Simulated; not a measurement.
# KLaPdO3: a K atom hops into a vacancy, part 2 of 2

One K atom is taken out of a 2×1×1 supercell of KLaPdO3. How high is the barrier for its neighbour K5, 3.94 Å away, to move into the hole? The program relaxes both ends, then the band.

DFT PBE, plane waves, PAW, scalar-relativistic, no spin polarisation. The steps go on from the part before.

### Step 3. More of the same log

The log, continued:

```text
SCF iter  14: F=-64328.837611 eV  HF=-64328.837611 eV  |F-HF|=2.27e-8  |Δ(HF+E_count)|=   4.92e-8  S|Δr|=    0.00e0  Δρ=3.08e-6  dr2=3.77e-8  ethr=4.65e-11  ⟨swp⟩=4.0  Hψ=3662  notcnv=0
SCF 1 converged in 14 iterations: F = -64328.837611 eV  dr2 = 3.77e-8
NSCF: frozen V_eff on 8 k-points
NEB image 4
[... 14 lines left out ...]
SCF 2 converged in 13 iterations: F = -64328.803860 eV  dr2 = 3.93e-8
NSCF: frozen V_eff on 8 k-points
NEB end point (image 0): max|allowed force component| = 1.030e0 eV/Å (the criterion of neb.relax_end_points is 1.000e-2)
NEB end point (image 4): max|allowed force component| = 1.075e0 eV/Å (the criterion of neb.relax_end_points is 1.000e-2)
NEB image 0, for its relaxation
[... 7 lines left out ...]
SCF 3 converged in 3 iterations: F = -64328.837611 eV  dr2 = 1.41e-8
NEB image 0, for its relaxation
[... 20 lines left out ...]
SCF 4 converged in 18 iterations: F = -64328.707715 eV  dr2 = 8.11e-8
NEB image 0, for its relaxation
[... 16 lines left out ...]
SCF 5 converged in 14 iterations: F = -64329.127845 eV  dr2 = 8.25e-8
NEB image 0, for its relaxation
[... 19 lines left out ...]
SCF 6 converged in 17 iterations: F = -64329.148814 eV  dr2 = 1.92e-8
NEB image 0, for its relaxation
[... 13 lines left out ...]
SCF 7 converged in 12 iterations: F = -64329.103428 eV  dr2 = 4.53e-8
NEB image 0, for its relaxation
[... 14 lines left out ...]
SCF 8 converged in 13 iterations: F = -64329.171327 eV  dr2 = 4.67e-8
NEB image 0, for its relaxation
[... 12 lines left out ...]
SCF 9 converged in 11 iterations: F = -64329.176836 eV  dr2 = 4.63e-8
NEB image 0, for its relaxation
[... 9 lines left out ...]
SCF 10 converged in 8 iterations: F = -64329.177355 eV  dr2 = 9.12e-8
NEB image 0, for its relaxation
[... 9 lines left out ...]
SCF 11 converged in 8 iterations: F = -64329.177432 eV  dr2 = 5.09e-8
NEB image 0, for its relaxation
[... 8 lines left out ...]
SCF 12 converged in 7 iterations: F = -64329.177496 eV  dr2 = 5.88e-8
NEB image 0
[... 5 lines left out ...]
SCF 13 converged in 3 iterations: F = -64329.177496 eV  dr2 = 1.52e-8
NSCF: frozen V_eff on 8 k-points
NEB end point (image 0): relaxed in 111 SCF iterations, 0.339885 eV lower, largest move of an atom 0.208 Å; not tested for a saddle point
NEB image 4, for its relaxation
[... 5 lines left out ...]
SCF 14 converged in 3 iterations: F = -64328.803860 eV  dr2 = 1.47e-8
NEB image 4, for its relaxation
[... 19 lines left out ...]
SCF 15 converged in 17 iterations: F = -64328.831078 eV  dr2 = 8.82e-8
NEB image 4, for its relaxation
[... 17 lines left out ...]
SCF 16 converged in 15 iterations: F = -64329.128078 eV  dr2 = 9.90e-8
NEB image 4, for its relaxation
[... 15 lines left out ...]
SCF 17 converged in 13 iterations: F = -64329.137935 eV  dr2 = 9.22e-8
NEB image 4, for its relaxation
[... 14 lines left out ...]
SCF 18 converged in 13 iterations: F = -64329.166615 eV  dr2 = 8.02e-8
NEB image 4, for its relaxation
[... 13 lines left out ...]
SCF 19 converged in 12 iterations: F = -64329.171312 eV  dr2 = 4.26e-8
NEB image 4, for its relaxation
[... 12 lines left out ...]
SCF 20 converged in 11 iterations: F = -64329.173293 eV  dr2 = 7.64e-8
NEB image 4, for its relaxation
[... 11 lines left out ...]
SCF 21 converged in 10 iterations: F = -64329.177212 eV  dr2 = 4.33e-8
NEB image 4, for its relaxation
[... 9 lines left out ...]
SCF 22 converged in 8 iterations: F = -64329.177440 eV  dr2 = 3.07e-8
NEB image 4
[... 5 lines left out ...]
SCF 23 converged in 3 iterations: F = -64329.177440 eV  dr2 = 1.22e-8
NSCF: frozen V_eff on 8 k-points
NEB end point (image 4): relaxed in 102 SCF iterations, 0.373579 eV lower, largest move of an atom 0.219 Å; not tested for a saddle point
NEB image 1
[... 17 lines left out ...]
SCF 24 converged in 16 iterations: F = -64328.436536 eV  dr2 = 2.89e-8
NEB image 2
[... 15 lines left out ...]
SCF 25 converged in 14 iterations: F = -64327.160397 eV  dr2 = 5.53e-8
NEB image 3
[... 17 lines left out ...]
SCF 26 converged in 16 iterations: F = -64328.371235 eV  dr2 = 7.58e-8
NEB iter   1: max|band force component| = 3.174e0 eV/Å  barrier→ = 2.0171 eV  barrier← = 2.0170 eV  Δτ_max = 0.2000 Å  (79 SCF iters)
[... from here on, the SCF cycles and remarks between the steps are left out, and one step in 2 is shown ...]
NEB iter   2: max|band force component| = 1.639e0 eV/Å  barrier→ = 1.7021 eV  barrier← = 1.7021 eV  Δτ_max = 0.1270 Å  (48 SCF iters)
NEB iter   4: max|band force component| = 2.351e-1 eV/Å  barrier→ = 1.2539 eV  barrier← = 1.2538 eV  CI = image 2  Δτ_max = 0.1471 Å  (39 SCF iters)
NEB iter   6: max|band force component| = 4.226e-1 eV/Å  barrier→ = 1.1802 eV  barrier← = 1.1801 eV  CI = image 2  Δτ_max = 0.0373 Å  (38 SCF iters)
NEB iter   8: max|band force component| = 3.089e-1 eV/Å  barrier→ = 1.1338 eV  barrier← = 1.1337 eV  CI = image 2  Δτ_max = 0.0730 Å  (36 SCF iters)
NEB iter  10: max|band force component| = 1.283e-1 eV/Å  barrier→ = 1.1101 eV  barrier← = 1.1100 eV  CI = image 2  Δτ_max = 0.0203 Å  (32 SCF iters)
NEB iter  12: max|band force component| = 4.626e-2 eV/Å  barrier→ = 1.1047 eV  barrier← = 1.1046 eV  CI = image 2  Δτ_max = 0.0273 Å  (30 SCF iters)
NEB iter  14: max|band force component| = 5.725e-2 eV/Å  barrier→ = 1.1026 eV  barrier← = 1.1025 eV  CI = image 2  Δτ_max = 0.0088 Å  (29 SCF iters)
NEB iter  15: max|band force component| = 2.890e-2 eV/Å  barrier→ = 1.1022 eV  barrier← = 1.1022 eV  CI = image 2  Δτ_max = 0.0000 Å  (26 SCF iters)
SCF converged after 8 iterations
Stability not checked: this state was not tested for a lower state beside it, because cold or Methfessel-Paxton smearing, or corrected tetrahedra, fill the levels in a way that the test cannot read (fill_not_monotonic; see scf.lower_state_search)
Free energy (F): -64328.075259 eV
Harris-Foulkes:  -64328.075259 eV  (|F-HF|=4.14e-8)
Internal energy: -64328.157273 eV  (E = F + TS)
E sigma→0 (E₀):  -64328.102597 eV
Entropy (-TS):   0.082013 eV (3.566 meV/atom)
Fermi energy:    8.865406 eV
Step filling:    the computed levels leave a gap of 0.1891 eV = 1.3 smearing widths at the electron count; against every level under it full and every level over it empty, smearing changes F+E_penalty+E_count by +52.346 meV and its σ→0 estimate by +25.008 meV
--- Per-component energies (eV) ---
  E_band       = -1620.398999
  E_kinetic    = 5685.250592
  E_local      = -21882.299027  (includes V_loc(G=0)·N_el)
  E_nonlocal   = 1871.120743
  E_hartree    = 8927.430571
  E_xc         = -2527.955426
  E_vxc        = -3067.571217  (∫ρ·V_xc dr)
  E_paw        = -40906.356812  (= ΣΔE_a)
  E_vpaw       = -2081.795226  (= ΣTr[D̂ρ^β])
  E_aug_tail   = 0.029622  (compensation charges beyond the density's cutoff)
  E_ewald      = -15495.377535
  E_smearing   = 0.082013  (= −TS)
  E_closure    = -0.000000  (closes the sum)
  Σ components = -64328.075259   (vs F -64328.075259, Δ=0.00e0)
--- Forces (eV/Å), atoms counted from 1 ---
  atom   1  La     0.00275927    -0.00186065    -0.00318799
  atom   2  La     0.00425559     0.00459848     0.00111999
  atom   3  Pd    -0.00577339    -0.00462748    -0.00964443
  atom   4  Pd     0.00638019    -0.00757998     0.01992031
  atom   5  K     -0.00121235    -0.00186004     0.00246700
  atom   6  K     -0.00053433     0.00166024     0.00055408
  atom   7  O     -0.00724253    -0.00043423    -0.00870803
  atom   8  O     -0.00169170    -0.00203372    -0.00017927
  atom   9  O     -0.00475100    -0.00118066    -0.00620474
  atom  10  O     -0.00315553     0.00064727     0.00360433
  atom  11  O     -0.00664494     0.00288233     0.00042433
  atom  12  O      0.00615098     0.00267897    -0.00555864
  atom  13  La     0.00981536     0.00606025    -0.00813726
  atom  14  La     0.00215822    -0.00008109     0.01331949
  atom  15  Pd     0.00047291     0.01323635    -0.00223483
  atom  16  Pd     0.01022758    -0.00311431    -0.00825804
  atom  17  K      0.00011522    -0.00137859     0.00294337
  atom  18  O     -0.00813285     0.00065293     0.00222337
  atom  19  O      0.00089102    -0.00111226    -0.00253793
  atom  20  O     -0.00163440    -0.00102082     0.00637139
  atom  21  O     -0.00670214    -0.00377239     0.00610035
  atom  22  O     -0.00395218    -0.00031770    -0.00610371
  atom  23  O      0.00818181    -0.00204354     0.00177423
  max |Σ_I F_I| component: 6.74e-5 eV/Å
--- Band table (eV; the first three rows and the last of 8) ---
[... 4 lines left out ...]
this run last wrote the band of iteration 15 to <dir>; this run last wrote the band within `neb.f_tol` of iteration 12 to <dir>
--- NEB band (5 images, 15 band iterations, 561 SCF iterations, 213 more in tests of the images' electronic states and relaxations of end points) ---
  forward barrier  = 1.102237 eV
  backward barrier = 1.102180 eV
  lagrangian_above_aufbau_ev (what the smearing adds, to first order; not taken off the barriers): saddle image +0.052346 eV, end points +0.021655 and +0.021288 eV
  climbing image's point = of an order that was not read
  energies are F+E_penalty+E_count in eV, relative to image 0
  image     s (Å)  Δ vs image 0  max|band force component| (eV/Å)
      0    0.0000      0.000000                                 —
      1    1.2864      0.310731                          2.890e-2
  *   2    2.5729      1.102237                          1.992e-2
      3    3.6320      0.442414                          2.782e-2
      4    4.6912      0.000056                                 —
  climbing-image geometry (image 2):
  cell:  # Å, volume = 383.0807 Å³
    - [3.0e-7, 7.96675, 8.0e-8]
    - [6.71054793, -1.99168775, -2.0e-8]
    - [2.006595, 0.0, -7.165576]
  atoms:
    - { symbol: La, position: [0.31851598904061845, 0.29736374923335596, 0.945690078971351] }
    - { symbol: La, position: [0.16809582704898673, 0.6924346284850711, 0.1050765481121337] }
    - { symbol: Pd, position: [-0.0010435840332655572, 0.009048717959007538, 0.22200226324856978] }
    - { symbol: Pd, position: [0.4940569593081425, 0.9904955720697296, 0.7949015225396595] }
    - { symbol: K, position: [0.41991518980796005, 0.6857547993500475, 0.5715326599976197] }
    - { symbol: K, position: [0.31924432634707406, 0.2610476548281129, 0.4498054359726169] }
    - { symbol: O, position: [0.40981293347147546, 0.6673217059593652, 0.8981257893322078] }
    - { symbol: O, position: [0.08465558845799674, 0.3284041215285722, 0.14414920711697396] }
    - { symbol: O, position: [0.24521587166446782, 0.9899587088786508, 0.838393834333705] }
    - { symbol: O, position: [0.2516548687089238, -0.00401302625596954, 0.25253620585595604] }
    - { symbol: O, position: [0.08600619136907808, 0.3045703549245897, 0.7124195941405871] }
    - { symbol: O, position: [0.43861025663888786, 0.7046521426727925, 0.2531182395856178] }
    - { symbol: La, position: [0.8341084615988775, 0.3276035944367888, 0.875067154013082] }
    - { symbol: La, position: [0.6809107234527636, 0.7020919756653415, 0.06879106626946631] }
    - { symbol: Pd, position: [0.5105026489060993, 0.0177542059293158, 0.20359013743025367] }
    - { symbol: Pd, position: [0.997859210307413, 0.988078733761347, 0.7791952673107739] }
    - { symbol: K, position: [0.8146204873380385, 0.2842950965120418, 0.41900057920865547] }
    - { symbol: O, position: [0.9238812311333211, 0.67231625028425, 0.8755330397321529] }
    - { symbol: O, position: [0.5830921958208821, 0.3337374752125157, 0.1307345326736347] }
    - { symbol: O, position: [0.7459797440892912, 0.9939879459132683, 0.7423044385614621] }
    - { symbol: O, position: [0.7619026563502606, 0.03661557147359472, 0.14851027134536957] }
    - { symbol: O, position: [0.5647724438068018, 0.30416906468877714, 0.7171291207056185] }
    - { symbol: O, position: [0.9125538643659038, 0.6991003814894317, 0.2783362535425299] }
```

It took 11 min on 4 threads of Intel Xeon Platinum 8259CL at 2.50GHz (Skylake/Cascade Lake), shared host; peak memory 2.2 GiB.

### Step 4. The band, image by image

The 3 inner images lie between the fixed ends 0 and 4. Energy is taken from image 0, and the path length is the program's own coordinate along the band.

| image | path (Å) | energy (eV) | K5 x y z (Å) | band force (eV/Å) |
| --- | --- | --- | --- | --- |
| 0 | 0.000 | 0.0000 | 5.91 -0.04 -4.01 | - |
| 1 | 1.286 | 0.3107 | 5.88 0.73 -4.08 | 0.029 |
| 2* | 2.573 | 1.1022 | 5.75 1.98 -4.10 | 0.020 |
| 3 | 3.632 | 0.4424 | 5.84 3.03 -4.08 | 0.028 |
| 4 | 4.691 | 0.0001 | 5.91 3.94 -4.01 | - |

The star marks the climbing image.

image, energy (eV) and a bar:
```
        0      0.000 
        1      0.311 ########
        2      1.102 ##############################
        3      0.442 ############
        4      0.000
```

The top of the band by iteration:

| iteration | highest image above image 0 (eV) | largest band force (eV/Å) |
| --- | --- | --- |
| 1 | 2.0171 | 3.174 |
| 3 | 1.2933 | 0.507 |
| 5 | 1.2081 | 0.330 |
| 7 | 1.1602 | 0.346 |
| 9 | 1.1158 | 0.110 |
| 11 | 1.1071 | 0.123 |
| 13 | 1.1029 | 0.052 |
| 15 | 1.1022 | 0.029 |

The band as a trajectory file:

```xyz
23
Lattice="0.000 7.967 0.000 6.711 -1.992 0.000 2.007 0.000 -7.166" Properties=species:S:1:pos:R:3 pbc="T T T" image=0 dE=0.0000
La    3.890    2.030   -6.455
La    4.831    0.001   -0.557
Pd    0.535    0.007   -1.591
Pd    8.136    2.012   -5.602
K     5.913   -0.044   -4.007
K     2.813    2.011   -3.085
O     6.197    1.955   -6.274
O     2.509    0.004   -0.969
O     8.190    0.000   -5.493
O     0.531    1.992   -1.311
O     3.451   -0.031   -5.106
O     5.264    1.932   -2.029
La    3.913    5.943   -6.546
La    4.868    3.989   -0.743
Pd    0.528    3.974   -1.604
Pd    8.175    5.956   -5.602
K     2.735    5.959   -3.158
O     6.241    6.006   -6.280
O     2.506    3.977   -0.980
O     8.222    3.984   -5.905
O     0.575    5.974   -1.440
O     3.387    4.020   -5.130
O     5.261    6.033   -2.019
23
Lattice="0.000 7.967 0.000 6.711 -1.992 0.000 2.007 0.000 -7.166" Properties=species:S:1:pos:R:3 pbc="T T T" image=1 dE=0.3107
La    3.887    2.000   -6.693
La    4.837   -0.020   -0.719
Pd    0.511   -0.014   -1.580
Pd    8.181    2.000   -5.658
K     5.882    0.733   -4.075
K     2.779    2.064   -3.192
O     6.218    1.980   -6.336
O     2.496    0.025   -1.004
O     8.244    0.007   -5.926
O     0.493    2.010   -1.795
O     3.469    0.073   -5.099
O     5.245    2.064   -1.948
La    3.936    5.970   -6.323
La    4.850    4.008   -0.553
Pd    0.519    4.028   -1.513
Pd    8.185    5.989   -5.586
K     2.727    5.916   -3.021
O     6.260    6.019   -6.262
O     2.501    3.983   -0.937
O     8.252    3.990   -5.399
O     0.539    5.994   -1.115
O     3.420    3.919   -5.159
O     5.240    5.932   -1.986
23
Lattice="0.000 7.967 0.000 6.711 -1.992 0.000 2.007 0.000 -7.166" Properties=species:S:1:pos:R:3 pbc="T T T" image=2 dE=1.1022
La    3.893    1.945   -6.776
La    4.857   -0.040   -0.753
Pd    0.506   -0.026   -1.591
Pd    8.242    1.963   -5.696
K     5.749    1.980   -4.095
K     2.654    2.023   -3.223
O     6.280    1.936   -6.436
O     2.493    0.020   -1.033
O     8.325   -0.018   -6.008
O     0.480    2.013   -1.810
O     3.473    0.079   -5.105
O     5.237    2.091   -1.814
La    3.954    5.993   -6.270
La    4.849    4.026   -0.493
Pd    0.528    4.032   -1.459
Pd    8.194    5.982   -5.583
K     2.749    5.924   -3.002
O     6.268    6.021   -6.274
O     2.502    3.981   -0.937
O     8.160    3.963   -5.319
O     0.544    5.997   -1.064
O     3.480    3.894   -5.139
O     5.250    5.878   -1.994
23
Lattice="0.000 7.967 0.000 6.711 -1.992 0.000 2.007 0.000 -7.166" Properties=species:S:1:pos:R:3 pbc="T T T" image=3 dE=0.4424
La    3.908    1.933   -6.713
La    4.869   -0.020   -0.773
Pd    0.510   -0.028   -1.583
Pd    8.221    1.960   -5.664
K     5.839    3.033   -4.076
K     2.681    2.005   -3.225
O     6.260    1.945   -6.347
O     2.493    0.010   -1.009
O     8.313   -0.012   -6.015
O     0.524    1.997   -1.755
O     3.425    0.065   -5.117
O     5.242    2.062   -1.894
La    3.933    6.013   -6.312
La    4.838    4.010   -0.499
Pd    0.531    4.008   -1.488
Pd    8.168    5.987   -5.598
K     2.772    5.953   -3.013
O     6.243    5.999   -6.287
O     2.505    3.982   -0.935
O     8.127    3.970   -5.314
O     0.527    5.982   -1.115
O     3.480    3.923   -5.130
O     5.256    5.866   -2.006
23
Lattice="0.000 7.967 0.000 6.711 -1.992 0.000 2.007 0.000 -7.166" Properties=species:S:1:pos:R:3 pbc="T T T" image=4 dE=0.0001
La    3.913    1.958   -6.544
La    4.867    0.004   -0.740
Pd    0.527   -0.011   -1.603
Pd    8.175    1.970   -5.600
K     5.915    3.936   -4.006
K     2.735    1.974   -3.156
O     6.241    2.020   -6.280
O     2.505   -0.008   -0.977
O     8.223   -0.001   -5.902
O     0.577    1.988   -1.437
O     3.387    0.034   -5.129
O     5.260    2.048   -2.019
La    3.889    6.011   -6.455
La    4.831    3.983   -0.556
Pd    0.534    3.988   -1.590
Pd    8.136    5.994   -5.600
K     2.815    5.993   -3.087
O     6.197    5.938   -6.273
O     2.508    3.986   -0.967
O     8.187    3.982   -5.497
O     0.529    5.973   -1.311
O     3.450    3.952   -5.102
O     5.263    5.914   -2.028
```

### Step 5. Outcome

What follows sums up all 2 parts.

```
                    quantity                                                                   value
      relaxation of the ends  0.340 eV lower, moves up to 0.21 Å; 0.374 eV lower, moves up to 0.22 Å
            barrier forwards                                                                 1.10 eV
           barrier backwards                                                                 1.10 eV
second end relative to first                                                                0.000 eV
               highest image                                                   2 of 0 to 4, climbing
             band iterations                                                                      15
```

In words: The top lies 1.10 eV above the first end, or 43 kT at room temperature, which at an assumed attempt frequency of 10^13 s⁻¹ means a rate near 10^-6 s⁻¹. The ends differ by 1 meV at most. The input switches the test of curvatures off, so the top was not shown to be a first-order saddle. In 23 atoms the vacancy feels its images, and neither cell size nor mesh was tested. The k-mesh is coarse.
